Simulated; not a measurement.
# r2SCAN0/6-31G(d) (spherical functions) run of CH8OSi2 (SMILES C[SiH2][SiH2]O)

What is the vertical ionisation energy of CH8OSi2 at r2SCAN0/6-31G* (spherical functions)? 

Program for the calculation: unnamed code.

88 further runs of the same task are left out: 88 set aside as unsound or not needed. Runs told in other sessions of the task aren't counted.

**1. The molecule**

The species is CH8OSi2 (12 atoms), meant as a singlet with charge 0. SMILES: `C[SiH2][SiH2]O`. Geometry: relaxed at PBE0-D4/def2-TZVP. This is one conformer, not always the lowest.

Bond lengths: C1–Si2 1.878 Å, Si2–Si3 2.348 Å, Si3–O4 1.656 Å, C1–H5 1.092 Å, C1–H6 1.092 Å, C1–H7 1.092 Å, Si2–H8 1.491 Å, Si2–H9 1.494 Å, Si3–H10 1.495 Å, Si3–H11 1.486 Å, O4–H12 0.958 Å. Some angles: C1–Si2–Si3 111.4°, Si2–Si3–O4 112.9°, C1–Si2–H8 110.3°, C1–Si2–H9 109.9°, Si3–Si2–H8 109.8°, Si3–Si2–H9 108.3°, Si2–C1–H5 110.9°, Si2–C1–H6 110.7°, Si2–C1–H7 110.8°, Si2–Si3–H10 108.5°.

**2. A single-point energy at r2SCAN0/6-31G(d) (spherical functions)**

File input.yaml:

```yaml
crystal:
  periodic: [false, false, false]
  atoms:
    - {symbol: C, position_ang: [-1.363900, 1.513800, -0.148900]}
    - {symbol: Si, position_ang: [-0.392800, 0.194400, 0.769900]}
    - {symbol: Si, position_ang: [0.929600, -1.075200, -0.697500]}
    - {symbol: O, position_ang: [1.869100, -2.191700, 0.084900]}
    - {symbol: H, position_ang: [-0.692800, 2.186400, -0.687200]}
    - {symbol: H, position_ang: [-1.958800, 2.110300, 0.546100]}
    - {symbol: H, position_ang: [-2.043300, 1.060200, -0.874000]}
    - {symbol: H, position_ang: [-1.318500, -0.701500, 1.520400]}
    - {symbol: H, position_ang: [0.506600, 0.832900, 1.777800]}
    - {symbol: H, position_ang: [1.768000, -0.141100, -1.510100]}
    - {symbol: H, position_ang: [0.088400, -1.859400, -1.638400]}
    - {symbol: H, position_ang: [2.426500, -1.874200, 0.796300]}
basis:
  gaussian: {orbitals: 6-31G_st_-spherical.json}
hamiltonian: {xc: {name: r2SCAN0}}
accuracy: high
output: {orbitals: {seedname: orbitals}}
```

The basis set 6-31G* is read from a file made from the Basis Set Exchange's data (not shown).

Started as:

```
$ dft run input.yaml --threads 1 --pin off --max-ram 2610MiB --events-out events.jsonl --progress --plain --runs-dir runs
```

What it wrote:

```text
Warning: RAYON_NUM_THREADS=1 ignored (pool sized by the plan → 1); use --threads N
Functional definition: r2SCAN0
  name "r2SCAN0"
  parameter a = 0.25
  parameter k0 = 0.174
  parameter k1 = 0.065
  parameter a1 = 4.9479
  exchange = (1 - a)*r2scan_x(k0 = k0, k1 = k1, a1 = a1) + a*exact_x
  correlation = r2scan_c
1893 factors; integrals over basis functions are off by at most 5.9e-9 eV
mean field evaluation 1: about -18959.9121 eV, gradient 5.3e1 eV
mean field evaluation 2: about -18956.2163 eV, gradient 6.8e1 eV
mean field evaluation 4: about -18965.4471 eV, gradient 2.2e0 eV
mean field evaluation 8: about -18965.7287 eV, gradient 1.4e-1 eV
mean field evaluation 16: about -18965.7288 eV, gradient 3.4e-5 eV
mean field -18965.72875232 eV, -696.9776762149 hartree, gradient 1.7e-8 eV, S^2 0.000000; 0 other end points of the search recorded, 0 dependent functions left out
reference -18965.72875303 eV, -696.9776762412 hartree; 25, 25 occupied and 55, 55 virtual orbitals, 1893 factors
Total energy: -18965.72875303 eV, -696.9776762412 hartree
```

It took 8.7 s on 1 thread of Intel Xeon 6975P-C (Granite Rapids), shared host; peak memory 0.35 GiB.

**3. The doublet cation**

File in.yaml:

```yaml
crystal:
  periodic: [false, false, false]
  atoms:
    - {symbol: C, position_ang: [-1.363900, 1.513800, -0.148900]}
    - {symbol: Si, position_ang: [-0.392800, 0.194400, 0.769900]}
    - {symbol: Si, position_ang: [0.929600, -1.075200, -0.697500]}
    - {symbol: O, position_ang: [1.869100, -2.191700, 0.084900]}
    - {symbol: H, position_ang: [-0.692800, 2.186400, -0.687200]}
    - {symbol: H, position_ang: [-1.958800, 2.110300, 0.546100]}
    - {symbol: H, position_ang: [-2.043300, 1.060200, -0.874000]}
    - {symbol: H, position_ang: [-1.318500, -0.701500, 1.520400]}
    - {symbol: H, position_ang: [0.506600, 0.832900, 1.777800]}
    - {symbol: H, position_ang: [1.768000, -0.141100, -1.510100]}
    - {symbol: H, position_ang: [0.088400, -1.859400, -1.638400]}
    - {symbol: H, position_ang: [2.426500, -1.874200, 0.796300]}
basis:
  gaussian: {orbitals: 6-31G_st_-spherical.json}
total_charge: 1
magnetization: {spin_polarized: true, initial_magnetization: 1}
hamiltonian: {xc: {name: r2SCAN0}}
accuracy: high
output: {orbitals: {seedname: orbitals}}
```

The basis set 6-31G* is read from a file made from the Basis Set Exchange's data (not shown).

Started as:

```
$ dft run in.yaml --threads 1 --pin off --max-ram 2610MiB --events-out events.jsonl --progress --plain --runs-dir runs
```

What it wrote:

```text
Warning: RAYON_NUM_THREADS=1 ignored (pool sized by the plan → 1); use --threads N
Functional definition: r2SCAN0
  name "r2SCAN0"
  parameter a = 0.25
  parameter k0 = 0.174
  parameter k1 = 0.065
  parameter a1 = 4.9479
  exchange = (1 - a)*r2scan_x(k0 = k0, k1 = k1, a1 = a1) + a*exact_x
  correlation = r2scan_c
1891 factors; integrals over basis functions are off by at most 5.9e-9 eV
mean field evaluation 1: about -18944.6263 eV, gradient 5.3e1 eV
mean field evaluation 2: about -18917.5877 eV, gradient 9.1e1 eV
mean field evaluation 4: about -18955.9378 eV, gradient 5.5e0 eV
mean field evaluation 8: about -18956.1273 eV, gradient 6.5e-1 eV
mean field evaluation 16: about -18956.1319 eV, gradient 1.1e-3 eV
mean field evaluation 32: about -18956.1319 eV, gradient 9.7e-8 eV
mean field -18956.13189758 eV, -696.6249983083 hartree, gradient 9.7e-8 eV, S^2 0.757450; 0 other end points of the search recorded, 0 dependent functions left out
reference -18956.13189934 eV, -696.6249983731 hartree; 25, 24 occupied and 55, 56 virtual orbitals, 1891 factors
Total energy: -18956.13189934 eV, -696.6249983731 hartree
```

It took 16 s on 1 thread of Intel Xeon 6975P-C (Granite Rapids), shared host; peak memory 0.6 GiB.

**4. Results**

Level: r2SCAN0/6-31G* (spherical functions).

| quantity | value |
| --- | --- |
| singlet CH8OSi2: total energy | -696.97768 Eh |
| singlet CH8OSi2: HOMO energy | -7.64 eV |
| singlet CH8OSi2: LUMO energy | 0.07 eV |
| singlet CH8OSi2: HOMO–LUMO gap | 7.71 eV |
| doublet cation: total energy | -696.62500 Eh |
| doublet cation: HOMO energy (highest over α and β) | -14.66 eV |
| doublet cation: LUMO energy (lowest over α and β) | -11.47 eV |
| doublet cation: ⟨S²⟩ | 0.757 |
| vertical ionisation energy (to the doublet cation) | 9.597 eV |

Removing an electron at fixed nuclei costs 9.60 eV (221 kcal/mol). The negative HOMO energy of the first species, 7.64 eV, lies 1.96 eV below that difference.
